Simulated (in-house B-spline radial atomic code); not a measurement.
# Pa³⁺: excited configurations

How much energy does it take to promote electrons of Pa³⁺ to other shells? Each configuration is solved by itself and compared with the reference.

Program: in-house B-spline radial atomic code version 1. Level of theory: scalar-relativistic (spin-free one-electron X2C) PBE, spin-polarised, spherical fractional occupations, Fermi nucleus, basis-set limit. These are calculated values, not measurements, unless marked.

## 1. Starting point

| Item | Value |
| --- | --- |
| element | protactinium (Z = 91) |
| charge | +3 |
| electrons | 88 |
| configuration | [Rn] 5f2 |
| Hamiltonian | scalar-relativistic (X2C) |
| nucleus | Fermi, rms radius 5.700 fm |

The outer shells:

[Rn] 5f2
```
[Rn] core
5f [↑ ][↑ ][  ][  ][  ][  ][  ]
```

Where spins are not typed, each open shell is filled with up spins first.

Settings of the run:

```ini
Z = 91
electrons = 88.0
configuration = [Rn] 5f2
hamiltonian = x2c
method = pbe,pbe
spin_polarised = True
nucleus = fermi
rms_radius = 5.699522479557397
mass_number = 231
atomic_mass = 231.0358825
speed_of_light = 137.035999084
```

The reference is known from an earlier run: -27213.951368 hartree in all. Up to eight levels, counted from the top:

```csv
orbital,occupation,energy (eV),<r> (bohr)
5p down,3,-219.73,0.7653
5d up,5,-115.37,0.9087
5d down,5,-114.38,0.9071
6s up,1,-68.013,1.505
6s down,1,-66.840,1.509
6p up,3,-44.825,1.815
6p down,3,-43.857,1.825
5f up,2,-24.672,1.483
```

## 2. Run with 1s2 2s2 2p6 3s2 3p6 3d10 4s2 4p6 4d10 4f14 5s2 5p6 5d10 5f1,1 6s2 6p3,2 6d0,1

In configurations, two counts after a shell (as in p1,2) give the electrons with spin up and with spin down.

The settings differ from step 1 so:

```diff
@@ -2,3 +2,3 @@
 electrons = 88.0
-configuration = [Rn] 5f2
+configuration = 1s2 2s2 2p6 3s2 3p6 3d10 4s2 4p6 4d10 4f14 5s2 5p6 5d10 5f1,1 6s2 6p3,2 6d0,1
 hamiltonian = x2c
```

From the run's result record (rounded, not every field):

```text
status: converged
iterations: 10
energy [hartree]: {"total": -27213.0954721, "kinetic": 33144.7742443, "nuclear": -70010.7225018, "coulomb": 10128.2771184, "xc": -475.424333053}
orbitals [hartree, bohr; first row names the columns]:
  - ["name", "occ", "eps", "<r>"]
  - ["1s up", 1.0, -4131.8392, 0.012942]
  - ["1s down", 1.0, -4131.8375, 0.012942]
  - ["2s up", 1.0, -769.81603, 0.057257]
  - ["2s down", 1.0, -769.81603, 0.057257]
  - ["2p up", 3.0, -647.36462, 0.053294]
  - ["2p down", 3.0, -647.36397, 0.053295]
  - ["3s up", 1.0, -194.34909, 0.14962]
  - ["3s down", 1.0, -194.3484, 0.14962]
  - ["3p up", 3.0, -160.0636, 0.15307]
  - ["3p down", 3.0, -160.06282, 0.15307]
  - ["3d up", 5.0, -127.57309, 0.14017]
  - ["3d down", 5.0, -127.5726, 0.14017]
  - ["4s up", 1.0, -49.837928, 0.3259]
  - ["4s down", 1.0, -49.83698, 0.3259]
  - ["4p up", 3.0, -38.549461, 0.34916]
  - ["4p down", 3.0, -38.548394, 0.34915]
  - ["4d up", 5.0, -26.372731, 0.36436]
  - ["4d down", 5.0, -26.37161, 0.36435]
  - ["4f up", 7.0, -13.705356, 0.36254]
  - ["4f down", 7.0, -13.704195, 0.36253]
  - ["5s up", 1.0, -11.678978, 0.68319]
  - ["5s down", 1.0, -11.677146, 0.68318]
  - ["5p up", 3.0, -8.1915714, 0.76579]
  - ["5p down", 3.0, -8.189728, 0.76561]
  - ["5d up", 5.0, -4.3239573, 0.90735]
  - ["5d down", 5.0, -4.3198182, 0.90645]
  - ["5f up", 1.0, -0.97188035, 1.4494]
  - ["5f down", 1.0, -0.96390964, 1.4602]
  - ["6s up", 1.0, -2.5650824, 1.4967]
  - ["6s down", 1.0, -2.5503899, 1.5003]
  - ["6p up", 3.0, -1.7007524, 1.796]
  - ["6p down", 2.0, -1.6923324, 1.8082]
  - ["6d down", 1.0, -0.8496566, 2.5641]
sum_r [bohr^k]: {"-1": 809.2487, "1": 47.05011, "2": 55.22749}
energy_minus_base [hartree]: 0.855895584
```

Wall time 0.2 s (1 thread, shared host).

energy_minus_base is the energy less that of the reference run.

## 3. Run with 1s2 2s2 2p6 3s2 3p6 3d10 4s2 4p6 4d10 4f14 5s2 5p6 5d10 5f0,1 6s2 6p6 7f1,0

Settings of the run:

```ini
Z = 91
electrons = 88.0
configuration = 1s2 2s2 2p6 3s2 3p6 3d10 4s2 4p6 4d10 4f14 5s2 5p6 5d10 5f0,1 6s2 6p6 7f1,0
hamiltonian = x2c
method = pbe,pbe
spin_polarised = True
nucleus = fermi
rms_radius = 5.699522479557397
mass_number = 231
atomic_mass = 231.0358825
speed_of_light = 137.035999084
```

Main fields:

```text
status: converged
iterations: 11
energy [hartree]: {"total": -27213.128849, "kinetic": 33145.5046949, "nuclear": -69984.0093233, "coulomb": 10100.447833, "xc": -475.072053642}
orbitals [hartree, bohr; first row names the columns]:
  - ["name", "occ", "eps", "<r>"]
  - ["1s up", 1.0, -4132.1368, 0.012942]
  - ["1s down", 1.0, -4132.1368, 0.012942]
  - ["2s up", 1.0, -770.13398, 0.057258]
  - ["2s down", 1.0, -770.134, 0.057258]
  - ["2p up", 3.0, -647.68085, 0.053295]
  - ["2p down", 3.0, -647.68088, 0.053295]
  - ["3s up", 1.0, -194.67925, 0.14962]
  - ["3s down", 1.0, -194.68241, 0.14962]
  - ["3p up", 3.0, -160.3935, 0.15307]
  - ["3p down", 3.0, -160.39675, 0.15307]
  - ["3d up", 5.0, -127.90339, 0.14017]
  - ["3d down", 5.0, -127.9059, 0.14017]
  - ["4s up", 1.0, -50.165713, 0.32589]
  - ["4s down", 1.0, -50.1678, 0.32589]
  - ["4p up", 3.0, -38.87686, 0.34915]
  - ["4p down", 3.0, -38.878603, 0.34915]
  - ["4d up", 5.0, -26.700113, 0.36434]
  - ["4d down", 5.0, -26.701971, 0.36435]
  - ["4f up", 7.0, -14.033555, 0.36248]
  - ["4f down", 7.0, -14.036572, 0.3625]
  - ["5s up", 1.0, -11.998084, 0.68261]
  - ["5s down", 1.0, -12.008889, 0.68296]
  - ["5p up", 3.0, -8.5041993, 0.76453]
  - ["5p down", 3.0, -8.518938, 0.76507]
  - ["5d up", 5.0, -4.6232076, 0.90348]
  - ["5d down", 5.0, -4.6428665, 0.90429]
  - ["5f down", 1.0, -1.2489216, 1.3886]
  - ["6s up", 1.0, -2.8111277, 1.4841]
  - ["6s down", 1.0, -2.8331844, 1.4813]
  - ["6p up", 3.0, -1.9281446, 1.769]
  - ["6p down", 3.0, -1.9448902, 1.7622]
  - ["7f up", 1.0, -0.2869171, 8.0033]
sum_r [bohr^k]: {"-1": 808.9554, "1": 52.48888, "2": 119.7013}
energy_minus_base [hartree]: 0.822518657
```

Run time: 0.23 s. Hardware: 1 thread, shared host.

## 4. 1s2 2s2 2p6 3s2 3p6 3d10 4s2 4p6 4d10 4f14 5s2 5p6 5d4,5 5f2,0 6s2 6p6 7p0,1

Settings of the run:

```ini
Z = 91
electrons = 88.0
configuration = 1s2 2s2 2p6 3s2 3p6 3d10 4s2 4p6 4d10 4f14 5s2 5p6 5d4,5 5f2,0 6s2 6p6 7p0,1
hamiltonian = x2c
method = pbe,pbe
spin_polarised = True
nucleus = fermi
rms_radius = 5.699522479557397
mass_number = 231
atomic_mass = 231.0358825
speed_of_light = 137.035999084
```

Main fields:

```text
status: converged
iterations: 10
energy [hartree]: {"total": -27210.1464549, "kinetic": 33142.6907418, "nuclear": -69974.5052255, "coulomb": 10096.5058197, "xc": -474.837790932}
orbitals [hartree, bohr; first row names the columns]:
  - ["name", "occ", "eps", "<r>"]
  - ["1s up", 1.0, -4132.2456, 0.012942]
  - ["1s down", 1.0, -4132.246, 0.012942]
  - ["2s up", 1.0, -770.23856, 0.057257]
  - ["2s down", 1.0, -770.24611, 0.057257]
  - ["2p up", 3.0, -647.78718, 0.053294]
  - ["2p down", 3.0, -647.79369, 0.053294]
  - ["3s up", 1.0, -194.76103, 0.14962]
  - ["3s down", 1.0, -194.75736, 0.14961]
  - ["3p up", 3.0, -160.47504, 0.15306]
  - ["3p down", 3.0, -160.4715, 0.15306]
  - ["3d up", 5.0, -127.98617, 0.14016]
  - ["3d down", 5.0, -127.98643, 0.14016]
  - ["4s up", 1.0, -50.2332, 0.32586]
  - ["4s down", 1.0, -50.235609, 0.32587]
  - ["4p up", 3.0, -38.943015, 0.3491]
  - ["4p down", 3.0, -38.945685, 0.34911]
  - ["4d up", 5.0, -26.765152, 0.36424]
  - ["4d down", 5.0, -26.768623, 0.36427]
  - ["4f up", 7.0, -14.097404, 0.36225]
  - ["4f down", 7.0, -14.099061, 0.36232]
  - ["5s up", 1.0, -12.027451, 0.68167]
  - ["5s down", 1.0, -12.036123, 0.6813]
  - ["5p up", 3.0, -8.5232629, 0.76295]
  - ["5p down", 3.0, -8.5275852, 0.76202]
  - ["5d up", 4.0, -4.6269927, 0.89948]
  - ["5d down", 5.0, -4.6215442, 0.89716]
  - ["5f up", 2.0, -1.1905742, 1.3598]
  - ["6s up", 1.0, -2.7627109, 1.4715]
  - ["6s down", 1.0, -2.7332102, 1.4736]
  - ["6p up", 3.0, -1.8612522, 1.7502]
  - ["6p down", 3.0, -1.8370574, 1.76]
  - ["7p down", 1.0, -0.67448978, 3.9169]
sum_r [bohr^k]: {"-1": 808.8518, "1": 48.6742, "2": 65.24433}
energy_minus_base [hartree]: 3.80491274
```

Run time: 0.22 s. Hardware: 1 thread, shared host.

## 5. 1s2 2s2 2p6 3s2 3p6 3d10 4s2 4p6 4d10 4f6,7 5s2 5p6 5d10 5f2,0 6s2 6p6 7d1,0

Settings of the run:

```ini
Z = 91
electrons = 88.0
configuration = 1s2 2s2 2p6 3s2 3p6 3d10 4s2 4p6 4d10 4f6,7 5s2 5p6 5d10 5f2,0 6s2 6p6 7d1,0
hamiltonian = x2c
method = pbe,pbe
spin_polarised = True
nucleus = fermi
rms_radius = 5.699522479557397
mass_number = 231
atomic_mass = 231.0358825
speed_of_light = 137.035999084
```

Main fields:

```text
status: converged
iterations: 10
energy [hartree]: {"total": -27200.1930341, "kinetic": 33134.9869557, "nuclear": -69906.5961434, "coulomb": 10045.10769, "xc": -473.691536323}
orbitals [hartree, bohr; first row names the columns]:
  - ["name", "occ", "eps", "<r>"]
  - ["1s up", 1.0, -4133.0059, 0.012942]
  - ["1s down", 1.0, -4133.006, 0.012942]
  - ["2s up", 1.0, -771.06923, 0.057261]
  - ["2s down", 1.0, -771.07058, 0.057261]
  - ["2p up", 3.0, -648.6099, 0.053298]
  - ["2p down", 3.0, -648.61109, 0.053299]
  - ["3s up", 1.0, -195.67931, 0.14961]
  - ["3s down", 1.0, -195.71249, 0.14962]
  - ["3p up", 3.0, -161.38985, 0.15305]
  - ["3p down", 3.0, -161.42467, 0.15307]
  - ["3d up", 5.0, -128.90172, 0.14015]
  - ["3d down", 5.0, -128.92889, 0.14017]
  - ["4s up", 1.0, -50.955497, 0.32511]
  - ["4s down", 1.0, -51.012142, 0.32507]
  - ["4p up", 3.0, -39.624959, 0.34797]
  - ["4p down", 3.0, -39.678686, 0.3479]
  - ["4d up", 5.0, -27.422578, 0.36241]
  - ["4d down", 5.0, -27.474253, 0.36226]
  - ["4f up", 6.0, -14.777191, 0.35862]
  - ["4f down", 7.0, -14.831628, 0.35827]
  - ["5s up", 1.0, -12.30158, 0.67672]
  - ["5s down", 1.0, -12.29333, 0.67554]
  - ["5p up", 3.0, -8.7497408, 0.75613]
  - ["5p down", 3.0, -8.7282039, 0.75456]
  - ["5d up", 5.0, -4.7992323, 0.88775]
  - ["5d down", 5.0, -4.7641395, 0.88553]
  - ["5f up", 2.0, -1.2870053, 1.3199]
  - ["6s up", 1.0, -2.8414305, 1.4611]
  - ["6s down", 1.0, -2.7983706, 1.4647]
  - ["6p up", 3.0, -1.9304487, 1.7359]
  - ["6p down", 3.0, -1.8951632, 1.7454]
  - ["7d up", 1.0, -0.47388701, 5.1803]
sum_r [bohr^k]: {"-1": 808.1084, "1": 50.04069, "2": 77.61675}
energy_minus_base [hartree]: 13.7583336
```

Run time: 0.21 s. Hardware: 1 thread, shared host.

## 6. Configuration 1s2 2s2 2p6 3s2 3p6 3d10 4s2 4p6 4d10 4f14 5s2 5p6 5d10 5f1,1 6s2 6p6

Settings of the run:

```ini
Z = 91
electrons = 88.0
configuration = 1s2 2s2 2p6 3s2 3p6 3d10 4s2 4p6 4d10 4f14 5s2 5p6 5d10 5f1,1 6s2 6p6
hamiltonian = x2c
method = pbe,pbe
spin_polarised = True
nucleus = fermi
rms_radius = 5.699522479557397
mass_number = 231
atomic_mass = 231.0358825
speed_of_light = 137.035999084
```

Main fields:

```text
status: converged
iterations: 10
energy [hartree]: {"total": -27213.9310076, "kinetic": 33145.8336795, "nuclear": -70021.1632196, "coulomb": 10136.9825248, "xc": -475.583992353}
orbitals [hartree, bohr; up spins, the down spins are equal]:
  - ["name", "occ", "eps", "<r>"]
  - ["1s up", 1.0, -4131.7249, 0.012942]
  - ["2s up", 1.0, -769.71075, 0.057258]
  - ["2p up", 3.0, -647.25854, 0.053295]
  - ["3s up", 1.0, -194.24598, 0.14962]
  - ["3p up", 3.0, -159.9604, 0.15307]
  - ["3d up", 5.0, -127.47032, 0.14017]
  - ["4s up", 1.0, -49.735189, 0.3259]
  - ["4p up", 3.0, -38.44674, 0.34916]
  - ["4d up", 5.0, -26.270193, 0.36436]
  - ["4f up", 7.0, -13.602973, 0.36255]
  - ["5s up", 1.0, -11.578249, 0.68322]
  - ["5p up", 3.0, -8.0911847, 0.76584]
  - ["5d up", 5.0, -4.2243294, 0.90788]
  - ["5f up", 1.0, -0.88853986, 1.49]
  - ["6s up", 1.0, -2.4801717, 1.5066]
  - ["6p up", 3.0, -1.6313628, 1.819]
sum_r [bohr^k]: {"-1": 809.363, "1": 46.49298, "2": 52.26074}
energy_minus_base [hartree]: 0.0203600126
```

It took 0.2 s on 1 thread, shared host.

## 7. The excitation energies

| net move | configuration | 2|M_S|+1 | energy above the reference (eV) | largest <r> (bohr) |
| --- | --- | --- | --- | --- |
| same shells, spins typed | 1s2 2s2 2p6 3s2 3p6 3d10 4s2 4p6 4d10 4f14 5s2 5p6 5d10 5f1,1 6s2 6p6 | 1 | 0.554 | 1.82 |
| 5f → 7f, spins typed | 1s2 2s2 2p6 3s2 3p6 3d10 4s2 4p6 4d10 4f14 5s2 5p6 5d10 5f0,1 6s2 6p6 7f1,0 | 1 | 22.382 | 8.00 |
| 6p → 6d, spins typed | 1s2 2s2 2p6 3s2 3p6 3d10 4s2 4p6 4d10 4f14 5s2 5p6 5d10 5f1,1 6s2 6p3,2 6d0,1 | 1 | 23.290 | 2.56 |
| 5d → 7p, spins typed | 1s2 2s2 2p6 3s2 3p6 3d10 4s2 4p6 4d10 4f14 5s2 5p6 5d4,5 5f2,0 6s2 6p6 7p0,1 | 1 | 103.54 | 3.92 |
| 4f → 7d, spins typed | 1s2 2s2 2p6 3s2 3p6 3d10 4s2 4p6 4d10 4f6,7 5s2 5p6 5d10 5f2,0 6s2 6p6 7d1,0 | 3 | 374.38 | 5.18 |

What this shows: At the bottom stands same shells, spins typed (0.554 eV), at the top 4f → 7d, spins typed (374.38 eV). 2 of them lie more than 60 % above minus the reference's highest level (24.672 eV), in the range where a state can decay by emitting an electron. The reference has 2|M_S|+1 = 3; 4 of the configurations differ from it in spin. These are spherical averages at the typed spins, not spectroscopic levels.
